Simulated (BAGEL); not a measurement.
# SiPNH6O (SMILES N[SiH](O)P) at HF/STO-3G (density fitting with qzvpp-jkfit)

Aim: the vertical ionisation energy of SiPNH6O at HF/STO-3G (density fitting with qzvpp-jkfit), from 2 runs. 

Program for the calculation: BAGEL 1.2.2.

## (1) The system as given

SiPNH6O: 10 atoms, total charge 0, spin state singlet. SMILES: `N[SiH](O)P`. Geometry: relaxed at GFN2-xTB. This is one conformer, not always the lowest.

Bond lengths: N1–Si2 1.717 Å, Si2–O3 1.634 Å, Si2–P4 2.246 Å, N1–H5 1.008 Å, N1–H6 1.007 Å, Si2–H7 1.464 Å, O3–H8 0.953 Å, P4–H9 1.384 Å, P4–H10 1.379 Å. Some angles: N1–Si2–O3 111.2°, N1–Si2–P4 106.7°, O3–Si2–P4 109.0°, N1–Si2–H7 106.3°, O3–Si2–H7 108.4°, P4–Si2–H7 115.3°, Si2–N1–H5 119.2°, Si2–N1–H6 117.9°, Si2–O3–H8 122.2°, Si2–P4–H9 94.8°.

## (2) The energy at HF/STO-3G (density fitting with qzvpp-jkfit)

File job.json:

```json
{ "bagel" : [

{
  "title" : "molecule",
  "basis" : "sto-3g",
  "df_basis" : "qzvpp-jkfit",
  "angstrom" : "true",
  "geometry" : [
    { "atom" : "N", "xyz" : [    0.425650,    1.604060,    0.195160 ] },
    { "atom" : "Si", "xyz" : [    0.061890,   -0.056100,    0.440620 ] },
    { "atom" : "O", "xyz" : [   -1.332270,   -0.238570,    1.273300 ] },
    { "atom" : "P", "xyz" : [   -0.176540,   -0.973760,   -1.594960 ] },
    { "atom" : "H", "xyz" : [    0.078480,    2.067180,   -0.629650 ] },
    { "atom" : "H", "xyz" : [    0.362730,    2.221720,    0.987520 ] },
    { "atom" : "H", "xyz" : [    1.155130,   -0.600520,    1.247140 ] },
    { "atom" : "H", "xyz" : [   -1.832980,   -1.049130,    1.254000 ] },
    { "atom" : "H", "xyz" : [    0.138510,   -2.256130,   -1.181950 ] },
    { "atom" : "H", "xyz" : [    1.119390,   -0.718740,   -1.991180 ] }
  ]
},
{ "title" : "hf" },
{ "title" : "print", "file" : "orbitals.molden", "orbitals" : "true" }

]}
```

The run is started by

```bash
$ BAGEL_NUM_THREADS=1 BAGEL job.json > job.out
```

Output:

```text
* using 1 threads per process

  ===============================================================
  ===============================================================

  *** Geometry ***

  { "atom" : "N", "xyz" : [      0.804362,      3.031234,      0.368799 ] },
  { "atom" : "Si", "xyz" : [      0.116955,     -0.106014,      0.832651 ] },
  { "atom" : "O", "xyz" : [     -2.517625,     -0.450832,      2.406188 ] },
  { "atom" : "P", "xyz" : [     -0.333612,     -1.840140,     -3.014038 ] },
  { "atom" : "H", "xyz" : [      0.148306,      3.906404,     -1.189866 ] },
  { "atom" : "H", "xyz" : [      0.685460,      4.198442,      1.866142 ] },
  { "atom" : "H", "xyz" : [      2.182879,     -1.134818,      2.356753 ] },
  { "atom" : "H", "xyz" : [     -3.463830,     -1.982568,      2.369717 ] },
  { "atom" : "H", "xyz" : [      0.261746,     -4.263468,     -2.233562 ] },
  { "atom" : "H", "xyz" : [      2.115341,     -1.358222,     -3.762785 ] },

  Number of auxiliary basis functions:      518

  Since a DF basis is specified, we compute 2- and 3-index integrals:
    o Being stored without compression. Storage requirement is 0.005 GB

  Number of basis functions:       34
  Number of electrons      :       50

    * METHOD: MOLECULE                             0.18

  *** RHF ***

  === Nuclear Repulsion ===
   230.2189672742

      * DIIS with orbital gradients will be used.

  === RHF iteration (sto-3g) ===
      0       -753.54634876          0.01306755           0.03
      1       -753.61256835          0.00269647           0.03
      2       -753.61575980          0.00053009           0.03
      3       -753.61599279          0.00006333           0.03
      4       -753.61599727          0.00001439           0.03
      5       -753.61599750          0.00000305           0.03
      6       -753.61599750          0.00000081           0.03
      7       -753.61599750          0.00000017           0.03
      8       -753.61599750          0.00000004           0.03
      9       -753.61599750          0.00000001           0.03
     10       -753.61599750          0.00000000           0.03
    * SCF iteration converged.

    * Permanent dipole moment:
           (    0.076925,     0.336768,     0.034528) a.u.

    * METHOD: HF                                   0.40

    * METHOD: PRINT                                0.00

  ===============================================================
```

Run time: 0.74 s. Hardware: 1 thread of Arm Neoverse V2, shared host.

## (3) The doublet cation

File calc.json:

```json
{ "bagel" : [

{
  "title" : "molecule",
  "basis" : "sto-3g",
  "df_basis" : "qzvpp-jkfit",
  "angstrom" : true,
  "geometry" : [
    { "atom" : "N", "xyz" : [    0.425650,    1.604060,    0.195160 ] },
    { "atom" : "Si", "xyz" : [    0.061890,   -0.056100,    0.440620 ] },
    { "atom" : "O", "xyz" : [   -1.332270,   -0.238570,    1.273300 ] },
    { "atom" : "P", "xyz" : [   -0.176540,   -0.973760,   -1.594960 ] },
    { "atom" : "H", "xyz" : [    0.078480,    2.067180,   -0.629650 ] },
    { "atom" : "H", "xyz" : [    0.362730,    2.221720,    0.987520 ] },
    { "atom" : "H", "xyz" : [    1.155130,   -0.600520,    1.247140 ] },
    { "atom" : "H", "xyz" : [   -1.832980,   -1.049130,    1.254000 ] },
    { "atom" : "H", "xyz" : [    0.138510,   -2.256130,   -1.181950 ] },
    { "atom" : "H", "xyz" : [    1.119390,   -0.718740,   -1.991180 ] }
  ]
},
{
  "title" : "uhf",
  "charge" : 1,
  "nopen" : 1
},
{
  "title" : "print",
  "file" : "orbitals.molden",
  "orbitals" : true
}

]}
```

The run is started by

```bash
$ BAGEL_NUM_THREADS=1 BAGEL calc.json > calc.out
```

Output:

```text
* using 1 threads per process

  ===============================================================
  ===============================================================

  *** Geometry ***

  { "atom" : "N", "xyz" : [      0.804362,      3.031234,      0.368799 ] },
  { "atom" : "Si", "xyz" : [      0.116955,     -0.106014,      0.832651 ] },
  { "atom" : "O", "xyz" : [     -2.517625,     -0.450832,      2.406188 ] },
  { "atom" : "P", "xyz" : [     -0.333612,     -1.840140,     -3.014038 ] },
  { "atom" : "H", "xyz" : [      0.148306,      3.906404,     -1.189866 ] },
  { "atom" : "H", "xyz" : [      0.685460,      4.198442,      1.866142 ] },
  { "atom" : "H", "xyz" : [      2.182879,     -1.134818,      2.356753 ] },
  { "atom" : "H", "xyz" : [     -3.463830,     -1.982568,      2.369717 ] },
  { "atom" : "H", "xyz" : [      0.261746,     -4.263468,     -2.233562 ] },
  { "atom" : "H", "xyz" : [      2.115341,     -1.358222,     -3.762785 ] },

  Number of auxiliary basis functions:      518

  Since a DF basis is specified, we compute 2- and 3-index integrals:
    o Being stored without compression. Storage requirement is 0.005 GB

  Number of basis functions:       34
  Number of electrons      :       50

    * METHOD: MOLECULE                             0.18

  *** Open-shell HF ***

  === Nuclear Repulsion ===
   230.2189672742

      * DIIS with orbital gradients will be used.

  === UHF iteration (sto-3g) ===
      0       -753.28720606          0.02865314           0.05
      1       -753.37309595          0.00979455           0.05
      2       -753.38383200          0.00379934           0.05
      3       -753.38573908          0.00106940           0.05
      4       -753.38660673          0.00055978           0.05
      5       -753.38691205          0.00034934           0.05
      6       -753.38712536          0.00017574           0.05
      7       -753.38717751          0.00009621           0.05
      8       -753.38719880          0.00003598           0.05
      9       -753.38720211          0.00001377           0.05
     10       -753.38720281          0.00000690           0.05
     11       -753.38720302          0.00000357           0.05
     12       -753.38720310          0.00000163           0.05
     13       -753.38720311          0.00000073           0.05
     14       -753.38720311          0.00000024           0.05
     15       -753.38720311          0.00000009           0.05
     16       -753.38720311          0.00000005           0.05
     17       -753.38720311          0.00000002           0.05
     18       -753.38720311          0.00000001           0.05
     19       -753.38720311          0.00000001           0.05
    * SCF iteration converged.

    * S^2 (UHF) is 0.7585

    * Permanent dipole moment:
           (    0.034096,     1.428827,     1.602009) a.u.

    * METHOD: UHF                                  1.10

    * METHOD: PRINT                                0.00

  ===============================================================
```

Run time: 1.4 s. Hardware: 1 thread of Arm Neoverse V2, shared host.

## (4) Results

At HF/STO-3G (density fitting with qzvpp-jkfit):

```
                                          quantity          value
                     singlet SiPNH6O: total energy  -753.61600 Eh
                    singlet SiPNH6O: dipole moment         0.88 D
                      singlet SiPNH6O: HOMO energy       -7.19 eV
                      singlet SiPNH6O: LUMO energy       10.63 eV
                    singlet SiPNH6O: HOMO–LUMO gap       17.82 eV
                      doublet cation: total energy  -753.38720 Eh
                              doublet cation: ⟨S²⟩          0.758
vertical ionisation energy (to the doublet cation)       6.226 eV
```

What this shows: Removing an electron at fixed nuclei costs 6.23 eV (144 kcal/mol). −ε(HOMO) before ionisation, 7.19 eV, is 0.96 eV above this ionisation energy. In a minimal basis such a difference can be off by several eV, whatever the method.
